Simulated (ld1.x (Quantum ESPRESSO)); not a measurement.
# Zinc: generating and testing a TM potential

Aim: build the potential from the settings below, then test how well it stands in for the atom: other configurations, scattering, ghost states and the plane-wave cutoff that it needs.

Program: ld1.x (Quantum ESPRESSO) 7.5. Reference atom: PBEsol, scalar-relativistic, spherical and spin-unpolarised. All values are calculated.

## Step 1: Starting point

Typed settings, in words:

```
element                 : zinc (Zn, Z = 30)
type                    : norm-conserving Troullier–Martins (Kleinman–Bylander form)
frozen core             : [Ar]
valence charge          : 12
reference configuration : 3d10 4s2 4p0
partial waves           : 4p (bound, empty): rc 2.95 bohr; 3d (bound): rc 1.20 bohr; 4s (bound): rc 2.20 bohr
local potential         : the s channel
core correction         : Bessel-smoothed model core, default radius (core density twice the valence density)
```

An earlier all-electron run gives the scale for the radii.

All-electron outer shells of the reference configuration (PBEsol, scalar-relativistic, ld1.x):

```tsv
shell	level (eV)	outermost node (bohr)	outermost maximum (bohr)
3s	-128.92	0.28	0.59
3p	-83.26	0.25	0.59
3d	-10.17	–	0.56
4s	-6.00	0.85	2.09
4p	-1.07	0.92	3.04
```

## Step 2: Generation

The input, Zn.in:

```
 &input
   title='Zn', zed=30., rel=1, dft='PBESOL', iswitch=3,
   config='[Ar] 3d10 4s2 4p0',
   nld=3, rlderiv=3.20, eminld=-3.0, emaxld=5.0, deld=0.02
 /
 &inputp
   pseudotype=2, tm=.true., lloc=0,
   nlcc=.true., new_core_ps=.true.,
   file_pseudopw='Zn.UPF', file_wfcaegen='ae.wfc', file_wfcncgen='nc.wfc', file_beta='beta', file_chi='chi'
 /
3
4P  2  1   0.00   0.00  2.95  2.95  0.0
3D  3  2  10.00   0.00  1.20  1.20  0.0
4S  1  0   2.00   0.00  2.20  2.20  0.0
 &test
   configts(1)='3d10 4s2 4p0'
 /
```

Run with:

```bash
$ ld1.x < Zn.in > Zn.out
```

Output in Zn.out (without the banner and most projector matrices):

```text
     Program LD1 v.7.5
     --------------------------- All-electron run ----------------------------

     Zn
     scalar relativistic calculation

     atomic number is 30.00
     dft =PBESOL   lsd =0 sic =0 latt =0  beta=0.20 tr2=1.0E-14
     Exchange-correlation= PBESOL
                           (   1   4  10   8   0   0   0)
     mesh =1201 r(mesh) =  99.36527 a.u. xmin = -7.00 dx = 0.01250
     1 Ry =  13.60569312 eV, c = 137.03599908

     n l     nl                  e(Ry)          e(Ha)          e(eV)
     1 0     1S 1( 2.00)      -699.5044      -349.7522     -9517.2419
     2 0     2S 1( 2.00)       -85.0583       -42.5292     -1157.2776
     2 1     2P 1( 6.00)       -73.7533       -36.8766     -1003.4647
     3 0     3S 1( 2.00)        -9.4756        -4.7378      -128.9227
     3 1     3P 1( 6.00)        -6.1192        -3.0596       -83.2557
     3 2     3D 1(10.00)        -0.7474        -0.3737       -10.1684
     4 0     4S 1( 2.00)        -0.4408        -0.2204        -5.9977
     4 1     4P 1( 0.00)        -0.0790        -0.0395        -1.0753

     final scf error:  5.9E-15 reached in  28 iterations

     Etot =   -3589.203378 Ry,   -1794.601689 Ha,  -48833.599715 eV

     Ekin =    3645.971382 Ry,    1822.985691 Ha,   49605.967760 eV
     Encl =   -8652.161112 Ry,   -4326.080556 Ha, -117718.648944 eV
     Eh   =    1557.122957 Ry,     778.561478 Ha,   21185.737103 eV
     Exc  =    -140.136604 Ry,     -70.068302 Ha,   -1906.655635 eV

     normalization and overlap integrals

     s(1S/1S) =  1.000000  <r> =   0.0503  <r2> =    0.0034  r(max) =   0.0329
     s(2S/2S) =  1.000000  <r> =   0.2264  <r2> =    0.0604  r(max) =   0.1894
     s(2P/2P) =  1.000000  <r> =   0.1984  <r2> =    0.0483  r(max) =   0.1513
     s(3S/3S) =  1.000000  <r> =   0.6815  <r2> =    0.5371  r(max) =   0.5908
     s(3P/3P) =  1.000000  <r> =   0.7137  <r2> =    0.6024  r(max) =   0.5908
     s(3D/3D) =  1.000000  <r> =   0.9119  <r2> =    1.1332  r(max) =   0.5620
     s(4S/4S) =  1.000000  <r> =   2.6422  <r2> =    8.2026  r(max) =   2.0882
     s(4P/4P) =  1.000000  <r> =   4.2950  <r2> =   22.8714  r(max) =   3.0383

     ------------------------ End of All-electron run ------------------------

     --------------------- Generating NC pseudopotential ---------------------

      Generating local pot.: lloc=0, matching radius rcloc =   2.2000

      Computing core charge for nlcc:

       r > 0.33 : true rho core
      Core charge pseudized with two Bessel functions
      Integrated core pseudo-charge :  14.16

      Wfc   4P  rcut= 2.926  Using Troullier-Martins method

      Wfc   3D  rcut= 1.190  Using Troullier-Martins method

     ------------------- End of pseudopotential generation -------------------

     [... the all-electron block is printed once more ...]


     Computing logarithmic derivative in   3.21418
     Computing logarithmic derivative in   3.21418
     Computing the partial wave expansion
       no projector for channel:   0
     R is outside the sphere for l=    1 j= 0.00
     R is outside the sphere for l=    2 j= 0.00

     ---------------------- Testing the pseudopotential ----------------------

     Zn
     scalar relativistic calculation

     atomic number is 30.00   valence charge is 12.00
     dft =PBESOL   lsd =0 sic =0 latt =0  beta=0.20 tr2=1.0E-14
     mesh =1201 r(mesh) =  99.36527 xmin = -7.00 dx = 0.01250

     n l     nl             e AE (Ry)        e PS (Ry)    De AE-PS (Ry)
     3 2     3D   1(10.00)       -0.74737       -0.74737        0.00001
     1 0     4S   1( 2.00)       -0.44082       -0.44082        0.00000
     2 1     4P   1( 0.00)       -0.07904       -0.07904       -0.00000

     eps = 8.9E-15  iter =  9

     Etot =   -3589.203378 Ry,   -1794.601689 Ha,  -48833.599715 eV
     Etotps =  -177.224743 Ry,     -88.612372 Ha,   -2411.265470 eV

     Ekin =     176.019494 Ry,      88.009747 Ha,    2394.867225 eV
     Encl =    -200.091675 Ry,    -100.045837 Ha,   -2722.385926 eV
     Ehrt =     119.419992 Ry,      59.709996 Ha,    1624.791763 eV
     Ecxc =     -78.273505 Ry,     -39.136753 Ha,   -1064.965292 eV
     (Ecc =     -52.327632 Ry,     -26.163816 Ha,    -711.953706 eV)
     Epseu=    -194.299049 Ry,     -97.149525 Ha,   -2643.573240 eV

     ---------------------- End of pseudopotential test ----------------------
```

Run time: 2.2 s. Hardware: 1 thread of Neoverse-V1, shared host. This counts the later configuration tests of the new file too.

All-electron and pseudo partial waves u(r) = r·R(r), from the program's wave files:

```csv
r (bohr),4s AE,4s PS,4p AE,4p PS
0.148,0.1688,0.0287,0.0866,0.0034
0.295,-0.0523,0.0590,-0.0534,0.0134
0.443,-0.2591,0.0934,-0.1505,0.0299
0.590,-0.2539,0.1335,-0.1519,0.0523
0.738,-0.1239,0.1819,-0.0969,0.0803
0.885,0.0443,0.2392,-0.0202,0.1130
1.033,0.2076,0.3066,0.0605,0.1497
1.180,0.3459,0.3807,0.1358,0.1891
1.328,0.4561,0.4577,0.2034,0.2304
1.475,0.5379,0.5291,0.2616,0.2717
1.623,0.5959,0.5884,0.3115,0.3122
1.770,0.6331,0.6298,0.3532,0.3498
1.918,0.6539,0.6532,0.3880,0.3838
2.065,0.6613,0.6613,0.4162,0.4130
2.213,0.6582,0.6582,0.4390,0.4371
2.360,0.6469,0.6469,0.4566,0.4558
2.508,0.6293,0.6293,0.4699,0.4697
2.655,0.6072,0.6072,0.4793,0.4792
2.802,0.5818,0.5818,0.4852,0.4852
2.950,0.5540,0.5540,0.4882,0.4882
3.098,0.5248,0.5248,0.4886,0.4886
3.245,0.4951,0.4951,0.4867,0.4867
3.393,0.4652,0.4652,0.4829,0.4829
3.540,0.4357,0.4357,0.4775,0.4775
3.688,0.4067,0.4067,0.4707,0.4707
3.835,0.3789,0.3789,0.4628,0.4628
```

## Step 3: Transferability test

The input, Zn.test.in:

```
 &input
   title='Zn', zed=30., rel=1, dft='PBESOL', iswitch=2,
   config='[Ar] 3d10 4s2 4p0'
 /
 &test
   file_pseudo='Zn.UPF', nconf=8,
   configts(1)='3d10 4s2 4p0',
   configts(2)='3d10 4s1 4p0',
   configts(3)='3d10 4s0 4p0',
   configts(4)='3d9 4s0 4p0',
   configts(5)='3d8 4s0 4p0',
   configts(6)='3d9 4s2 4p1',
   configts(7)='3d10 4s1 4p1',
   configts(8)='3d10 4s0 4p2'
 /
```

Run with:

```bash
$ ld1.x < Zn.test.in > Zn.test.out
```

Zn.test.out, the pseudopotential blocks, each with the warnings that came before it:

```text
     ---------------------- Testing the pseudopotential ----------------------

     Zn
     scalar relativistic calculation

     atomic number is 30.00   valence charge is 12.00
     dft =PBESOL   lsd =0 sic =0 latt =0  beta=0.20 tr2=1.0E-14
     mesh =1201 r(mesh) =  99.36527 xmin = -7.00 dx = 0.01250

     n l     nl             e AE (Ry)        e PS (Ry)    De AE-PS (Ry)
     3 2     3D   1(10.00)       -0.74737       -0.74737        0.00001
     1 0     4S   1( 2.00)       -0.44082       -0.44082        0.00000
     2 1     4P   1( 0.00)       -0.07904       -0.07904        0.00000

     eps = 7.6E-15  iter =  9

     Etot =   -3589.203378 Ry,   -1794.601689 Ha,  -48833.599715 eV
     Etotps =  -177.224746 Ry,     -88.612373 Ha,   -2411.265502 eV

     Ekin =     176.019491 Ry,      88.009746 Ha,    2394.867179 eV
     Encl =    -200.091675 Ry,    -100.045838 Ha,   -2722.385932 eV
     Ehrt =     119.419992 Ry,      59.709996 Ha,    1624.791766 eV
     Ecxc =     -78.273505 Ry,     -39.136753 Ha,   -1064.965292 eV
     (Ecc =     -52.327632 Ry,     -26.163816 Ha,    -711.953706 eV)
     Epseu=    -194.299048 Ry,     -97.149524 Ha,   -2643.573223 eV

     ---------------------- End of pseudopotential test ----------------------

     ---------------------- Testing the pseudopotential ----------------------

     Zn
     scalar relativistic calculation

     atomic number is 30.00   valence charge is 12.00
     dft =PBESOL   lsd =0 sic =0 latt =0  beta=0.20 tr2=1.0E-14
     mesh =1201 r(mesh) =  99.36527 xmin = -7.00 dx = 0.01250

     n l     nl             e AE (Ry)        e PS (Ry)    De AE-PS (Ry)
     3 2     3D   1(10.00)       -1.45468       -1.45011       -0.00457
     1 0     4S   1( 1.00)       -1.02785       -1.02907        0.00122
     2 1     4P   1( 0.00)       -0.56657       -0.56754        0.00097

     eps = 3.3E-16  iter = 10

     Etot =   -3588.475779 Ry,   -1794.237890 Ha,  -48823.700231 eV
     Etotps =  -176.496622 Ry,     -88.248311 Ha,   -2401.358879 eV
     dEtot_ae =       0.727599 Ry
     dEtot_ps =       0.728123 Ry,   Delta E=      -0.000525 Ry

     Ekin =     177.055608 Ry,      88.527804 Ha,    2408.964267 eV
     Encl =    -191.289402 Ry,     -95.644701 Ha,   -2602.624905 eV
     Ehrt =     111.373732 Ry,      55.686866 Ha,    1515.316822 eV
     Ecxc =     -77.890109 Ry,     -38.945054 Ha,   -1059.748914 eV
     (Ecc =     -52.327632 Ry,     -26.163816 Ha,    -711.953706 eV)
     Epseu=    -195.746452 Ry,     -97.873226 Ha,   -2663.266150 eV

     ---------------------- End of pseudopotential test ----------------------

     ---------------------- Testing the pseudopotential ----------------------

     Zn
     scalar relativistic calculation

     atomic number is 30.00   valence charge is 12.00
     dft =PBESOL   lsd =0 sic =0 latt =0  beta=0.20 tr2=1.0E-14
     mesh =1201 r(mesh) =  99.36527 xmin = -7.00 dx = 0.01250

     n l     nl             e AE (Ry)        e PS (Ry)    De AE-PS (Ry)
     3 2     3D   1(10.00)       -2.26633       -2.25969       -0.00665  !
     1 0     4S   1( 0.00)       -1.67795       -1.68386        0.00591  !
     2 1     4P   1( 0.00)       -1.13417       -1.13933        0.00517  !

     eps = 2.2E-15  iter =  9

     Etot =   -3587.127202 Ry,   -1793.563601 Ha,  -48805.351898 eV
     Etotps =  -175.144797 Ry,     -87.572398 Ha,   -2382.966356 eV
     dEtot_ae =       2.076176 Ry
     dEtot_ps =       2.079949 Ry,   Delta E=      -0.003773 Ry

     Ekin =     178.525891 Ry,      89.262946 Ha,    2428.968493 eV
     Encl =    -181.112547 Ry,     -90.556274 Ha,   -2464.161740 eV
     Ehrt =     102.811398 Ry,      51.405699 Ha,    1398.820334 eV
     Ecxc =     -77.497167 Ry,     -38.748584 Ha,   -1054.402678 eV
     (Ecc =     -52.327632 Ry,     -26.163816 Ha,    -711.953706 eV)
     Epseu=    -197.872372 Ry,     -98.936186 Ha,   -2692.190765 eV

     ---------------------- End of pseudopotential test ----------------------

     ---------------------- Testing the pseudopotential ----------------------

     Zn
     scalar relativistic calculation

     atomic number is 30.00   valence charge is 12.00
     dft =PBESOL   lsd =0 sic =0 latt =0  beta=0.20 tr2=1.0E-14
     mesh =1201 r(mesh) =  99.36527 xmin = -7.00 dx = 0.01250

     n l     nl             e AE (Ry)        e PS (Ry)    De AE-PS (Ry)
     3 2     3D   1( 9.00)       -3.72556       -3.80376        0.07820  !
     1 0     4S   1( 0.00)       -2.59338       -2.61186        0.01848  !
     2 1     4P   1( 0.00)       -1.93722       -1.94181        0.00459

     eps = 1.4E-15  iter =  7

     Etot =   -3584.149866 Ry,   -1792.074933 Ha,  -48764.843178 eV
     Etotps =  -172.135501 Ry,     -86.067751 Ha,   -2342.022807 eV
     dEtot_ae =       5.053512 Ry
     dEtot_ps =       5.089244 Ry,   Delta E=      -0.035732 Ry

     Ekin =     170.736484 Ry,      85.368242 Ha,    2322.988211 eV
     Encl =    -165.677334 Ry,     -82.838667 Ha,   -2254.154965 eV
     Ehrt =      87.856416 Ry,      43.928208 Ha,    1195.347430 eV
     Ecxc =     -75.833219 Ry,     -37.916609 Ha,   -1031.763503 eV
     (Ecc =     -52.327632 Ry,     -26.163816 Ha,    -711.953706 eV)
     Epseu=    -189.217848 Ry,     -94.608924 Ha,   -2574.439980 eV

     ---------------------- End of pseudopotential test ----------------------

     Warning: n=3, l=2 expected 0 nodes, found 1
     ---------------------- Testing the pseudopotential ----------------------

     Zn
     scalar relativistic calculation

     atomic number is 30.00   valence charge is 12.00
     dft =PBESOL   lsd =0 sic =0 latt =0  beta=0.20 tr2=1.0E-14
     mesh =1201 r(mesh) =  99.36527 xmin = -7.00 dx = 0.01250

     n l     nl             e AE (Ry)        e PS (Ry)    De AE-PS (Ry)
     3 2     3D   1( 8.00)       -5.38835       -5.58569        0.19734  !
     1 0     4S   1( 0.00)       -3.61692       -3.67828        0.06136  !
     2 1     4P   1( 0.00)       -2.85998       -2.86646        0.00647  !

     eps = 1.4E-15  iter =  7

     Etot =   -3579.609029 Ry,   -1789.804514 Ha,  -48703.061946 eV
     Etotps =  -167.458073 Ry,     -83.729036 Ha,   -2278.383151 eV
     dEtot_ae =       9.594349 Ry
     dEtot_ps =       9.766673 Ry,   Delta E=      -0.172324 Ry

     Ekin =     159.804127 Ry,      79.902064 Ha,    2174.245918 eV
     Encl =    -149.006947 Ry,     -74.503474 Ha,   -2027.342798 eV
     Ehrt =      72.390094 Ry,      36.195047 Ha,     984.917402 eV
     Ecxc =     -73.792759 Ry,     -36.896380 Ha,   -1004.001638 eV
     (Ecc =     -52.327632 Ry,     -26.163816 Ha,    -711.953706 eV)
     Epseu=    -176.852588 Ry,     -88.426294 Ha,   -2406.202034 eV

     ---------------------- End of pseudopotential test ----------------------

     ---------------------- Testing the pseudopotential ----------------------

     Zn
     scalar relativistic calculation

     atomic number is 30.00   valence charge is 12.00
     dft =PBESOL   lsd =0 sic =0 latt =0  beta=0.20 tr2=1.0E-14
     mesh =1201 r(mesh) =  99.36527 xmin = -7.00 dx = 0.01250

     n l     nl             e AE (Ry)        e PS (Ry)    De AE-PS (Ry)
     3 2     3D   1( 9.00)       -1.33799       -1.40387        0.06588  !
     1 0     4S   1( 2.00)       -0.63730       -0.63640       -0.00090
     2 1     4P   1( 1.00)       -0.19018       -0.18777       -0.00240

     eps = 5.5E-15  iter = 24

     Etot =   -3588.300612 Ry,   -1794.150306 Ha,  -48821.316959 eV
     Etotps =  -176.291231 Ry,     -88.145615 Ha,   -2398.564385 eV
     dEtot_ae =       0.902766 Ry
     dEtot_ps =       0.933515 Ry,   Delta E=      -0.030749 Ry

     Ekin =     168.864848 Ry,      84.432424 Ha,    2297.523305 eV
     Encl =    -194.833624 Ry,     -97.416812 Ha,   -2650.846501 eV
     Ehrt =     112.595617 Ry,      56.297809 Ha,    1531.941413 eV
     Ecxc =     -77.222883 Ry,     -38.611442 Ha,   -1050.670852 eV
     (Ecc =     -52.327632 Ry,     -26.163816 Ha,    -711.953706 eV)
     Epseu=    -185.695189 Ry,     -92.847594 Ha,   -2526.511750 eV

     ---------------------- End of pseudopotential test ----------------------

     ---------------------- Testing the pseudopotential ----------------------

     Zn
     scalar relativistic calculation

     atomic number is 30.00   valence charge is 12.00
     dft =PBESOL   lsd =0 sic =0 latt =0  beta=0.20 tr2=1.0E-14
     mesh =1201 r(mesh) =  99.36527 xmin = -7.00 dx = 0.01250

     n l     nl             e AE (Ry)        e PS (Ry)    De AE-PS (Ry)
     3 2     3D   1(10.00)       -0.90851       -0.90698       -0.00153
     1 0     4S   1( 1.00)       -0.54469       -0.54488        0.00019
     2 1     4P   1( 1.00)       -0.15388       -0.15395        0.00006

     eps = 8.5E-15  iter = 11

     Etot =   -3588.826618 Ry,   -1794.413309 Ha,  -48828.473630 eV
     Etotps =  -176.847881 Ry,     -88.423940 Ha,   -2406.137995 eV
     dEtot_ae =       0.376760 Ry
     dEtot_ps =       0.376865 Ry,   Delta E=      -0.000105 Ry

     Ekin =     176.960537 Ry,      88.480268 Ha,    2407.670757 eV
     Encl =    -197.990350 Ry,     -98.995175 Ha,   -2693.795945 eV
     Ehrt =     117.581390 Ry,      58.790695 Ha,    1599.776303 eV
     Ecxc =     -78.153316 Ry,     -39.076658 Ha,   -1063.330032 eV
     (Ecc =     -52.327632 Ry,     -26.163816 Ha,    -711.953706 eV)
     Epseu=    -195.246141 Ry,     -97.623071 Ha,   -2656.459079 eV

     ---------------------- End of pseudopotential test ----------------------

     ---------------------- Testing the pseudopotential ----------------------

     Zn
     scalar relativistic calculation

     atomic number is 30.00   valence charge is 12.00
     dft =PBESOL   lsd =0 sic =0 latt =0  beta=0.20 tr2=1.0E-14
     mesh =1201 r(mesh) =  99.36527 xmin = -7.00 dx = 0.01250

     n l     nl             e AE (Ry)        e PS (Ry)    De AE-PS (Ry)
     3 2     3D   1(10.00)       -1.04286       -1.04094       -0.00192
     1 0     4S   1( 0.00)       -0.62447       -0.62491        0.00044
     2 1     4P   1( 2.00)       -0.21070       -0.21083        0.00013

     eps = 2.5E-15  iter = 12

     Etot =   -3588.424042 Ry,   -1794.212021 Ha,  -48822.996307 eV
     Etotps =  -176.445056 Ry,     -88.222528 Ha,   -2400.657285 eV
     dEtot_ae =       0.779336 Ry
     dEtot_ps =       0.779690 Ry,   Delta E=      -0.000353 Ry

     Ekin =     177.968448 Ry,      88.984224 Ha,    2421.384091 eV
     Encl =    -196.226952 Ry,     -98.113476 Ha,   -2669.803688 eV
     Ehrt =     116.080896 Ry,      58.040448 Ha,    1579.361050 eV
     Ecxc =     -78.067071 Ry,     -39.033535 Ha,   -1062.156607 eV
     (Ecc =     -52.327632 Ry,     -26.163816 Ha,    -711.953706 eV)
     Epseu=    -196.200378 Ry,     -98.100189 Ha,   -2669.442130 eV

     ---------------------- End of pseudopotential test ----------------------
```

Excitation and ionisation energies from 3d10 4s2 4p0, with the error of the potential. A star marks tests that logged a warning. The frozen-core shift comes from a second all-electron run, not shown, with the core orbitals held at their reference shape; it is that run's ΔE less the relaxed one.

```tsv
valence configuration	charge	ΔE all-electron (eV)	error AE − PS (meV)	frozen-core shift (meV)
3d10 4s1 4p0	+1	9.899	-7.1	+2.6
3d10 4s0 4p0	+2	28.248	-51	+11
3d9 4s0 4p0	+3	68.757	-486	+160
3d8 4s0 4p0 *	+4	130.538	-2345	+963
3d9 4s2 4p1	0	12.283	-418	+119
3d10 4s1 4p1	0	5.126	-1.4	+1.1
3d10 4s0 4p2	0	10.603	-4.8	+3.3
```

## Step 4: Logarithmic derivatives

Taken from the files of the generation run. The phase is arctan(r·u′/u) with u = r·R, unwrapped, with energies in Ry. A pole is an energy at which the radial function vanishes at the test radius. The pseudo phase is shifted by a multiple of π to meet the all-electron one at the reference energy. Levels narrower than the energy grid can be missing from the poles. The last column is the largest difference on the grid between −1 and +1 Ry.

```tsv
channel	radius (bohr)	reference (Ry)	poles AE	poles PS	window around the reference with phases within 0.05 rad (Ry)	largest difference near zero (rad)
s	3.21	-0.44	0.12, 4.68	0.11, 4.06	below 1.4	0.008
p	3.21	-0.08	0.93	0.92	the whole range	0.001
d	3.21	-0.75	-0.73, 2.40	-0.73, 2.70	below 0.5	0.178
```

Phases (rad) along the scan:

```csv
E (Ry),d AE,d PS,p AE,p PS
-3.00,1.397,1.397,1.382,1.382
-2.52,1.382,1.382,1.363,1.363
-2.04,1.363,1.363,1.335,1.335
-1.56,1.335,1.335,1.294,1.293
-1.08,1.284,1.285,1.219,1.218
-0.60,-1.818,-1.816,1.034,1.034
-0.12,-1.958,-1.952,0.087,0.087
0.36,-2.197,-2.172,-1.283,-1.284
0.84,-3.144,-2.966,-1.546,-1.546
1.32,-4.282,-4.175,-1.665,-1.666
1.80,-4.571,-4.515,-1.774,-1.776
2.28,-4.691,-4.645,-1.957,-1.960
2.76,-4.771,-4.720,-2.595,-2.583
3.24,-4.852,-4.779,-4.053,-4.020
3.72,-4.977,-4.839,-4.443,-4.425
4.20,-5.335,-4.921,-4.571,-4.557
4.68,-6.911,-5.079,-4.638,-4.624
```

## Step 5: Plane-wave convergence, by spherical Bessel functions

This step uses the generator's waves and projectors in a separate script. Basis: spherical Bessel functions vanishing at 20 bohr, q² up to the cutoff; potential fixed at the reference.

All-electron valence levels (Ry): 4p -0.0790, 3d -0.7474, 4s -0.4408. The lowest levels of each channel (Ry) by cutoff; the last column sums, over occupied levels, occupation times the distance from the level at 400 Ry. A positive value at high cutoff is not a bound level.

```csv
cutoff (Ry),p #1,d #1,s #1,f #1,Σ f·Δε (mRy)
8,-0.0787,0.0671,-0.4338,0.1149,8159.2
15,-0.0790,0.0671,-0.4383,0.1149,8150.2
25,-0.0790,0.0671,-0.4403,0.1149,8146.1
40,-0.0790,0.0671,-0.4407,0.1149,8144.7
55,-0.0790,0.0669,-0.4408,0.1149,8142.8
90,-0.0790,-0.2576,-0.4408,0.1149,4897.9
120,-0.0790,-0.6614,-0.4408,0.1149,860.2
180,-0.0790,-0.7467,-0.4408,0.1149,6.9
260,-0.0790,-0.7471,-0.4408,0.1149,3.0
400,-0.0790,-0.7474,-0.4408,0.1149,0.0
```

The sum stays within 10 mRy from 180 Ry and within 1 mRy only somewhere over 300 Ry. The sum leaves out empty levels, which can need more. Ghost test: no level below the all-electron spectrum of its channel (p, d, s, f tested).

## Step 6: Outcome

| quantity | value |
| --- | --- |
| cutoffs for 10 and 1 mRy, occupied levels | 180 Ry and over 300 Ry |
| bound ghosts | none found |
| largest test error (AE − PS) | -2345 meV, for 3d8 4s0 4p0 (this test logged a warning) |
| largest phase difference near zero energy, channels read | 0.178 rad |

What this shows: By total energies transferability is poor: the largest error is 2345 meV on 130.5 eV, for 3d8 4s0 4p0. That test lies far up in energy; among those under 40 eV, nearer to bonding, the largest error is 418 meV. It counts as very hard, with 180 Ry needed at the looser tolerance. The tighter tolerance needs over 300 Ry, and converged work needs a cutoff nearer that. The slowest occupied level is 3d: taken alone it needs 180 Ry to come within 1 mRy, against 25 Ry for 4s. The Bessel-basis test finds no level below the valence levels. Near zero energy the largest phase difference among the channels read is 0.18 rad, in the d channel.
